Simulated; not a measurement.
Consider a test of scalar relativity of GeP (unnamed code through its Python package).

The script, `gep_x2c.py`:
```python
'''GeP with and without the spin-free two-component Hamiltonian.'''

import dft as az
import numpy as np

params = {
    'functional': 'pbe0',
}

geometry_ang = [
    ('Ge', [0.0, 0.0, 0.0]),
    ('P', [0.0, 0.0, 2.225]),
]
system = az.Crystal.molecule()
for symbol, xyz in geometry_ang:
    system = system.atom(symbol, xyz)

calc = (
    system.calculation()
    .functional(params['functional'])
    .spin('collinear', total=1)
    .forces()  # minus the gradient of the free energy
)
# a set contracted for a scalar-relativistic Hamiltonian goes with the relativistic run
sets = {'none': 'cc-pVTZ', 'scalar': 'cc-pVTZ-DK'}
found = {kind: calc.basis(gaussian=basis).pseudopotentials(relativity=kind).run(threads=1, pin='off').report for kind, basis in sets.items()}
for kind, each in found.items():
    dipole = 4.803205 * np.linalg.norm(each['charge_distribution']['dipole_moment_e_ang'])
    print(f'{kind:7s} E = {each["free_energy_ev"]:.4f} eV  dipole {dipole:.3f} D  largest force component {np.abs(each["forces_ev_ang"]).max():.4f} eV/A')
print(f'relativity lowers the total energy by {found["none"]["free_energy_ev"] - found["scalar"]["free_energy_ev"]:.3f} eV')
```

What does scalar relativity change in the total energy and in the dipole?

The total moves by -615.0 eV, nearly all in the cores, and the dipole from 1.50 to 1.57 D.

The output:

```console
$ python gep_x2c.py
none    E = -65795.9093 eV  dipole 1.496 D  largest force component 1.3341 eV/A
scalar  E = -66410.8960 eV  dipole 1.574 D  largest force component 1.3718 eV/A
relativity lowers the total energy by 614.987 eV
```

Caveats:
- Total energies depend on the basis set; only differences at equal settings carry meaning.
- The geometry is a force-field or estimated start, not a minimum of this method. The basis set changes with the Hamiltonian (a set recontracted for scalar relativity), and most of the change in the total lies in the cores.
- The run takes the species as open-shell (spin multiplicity 2), which needn't be its ground state.
- The spin state was assumed, and another may lie lower.
- Run time: 11 s on 1 thread of Arm Neoverse V1 (shared host), peak memory 0.19 GiB.
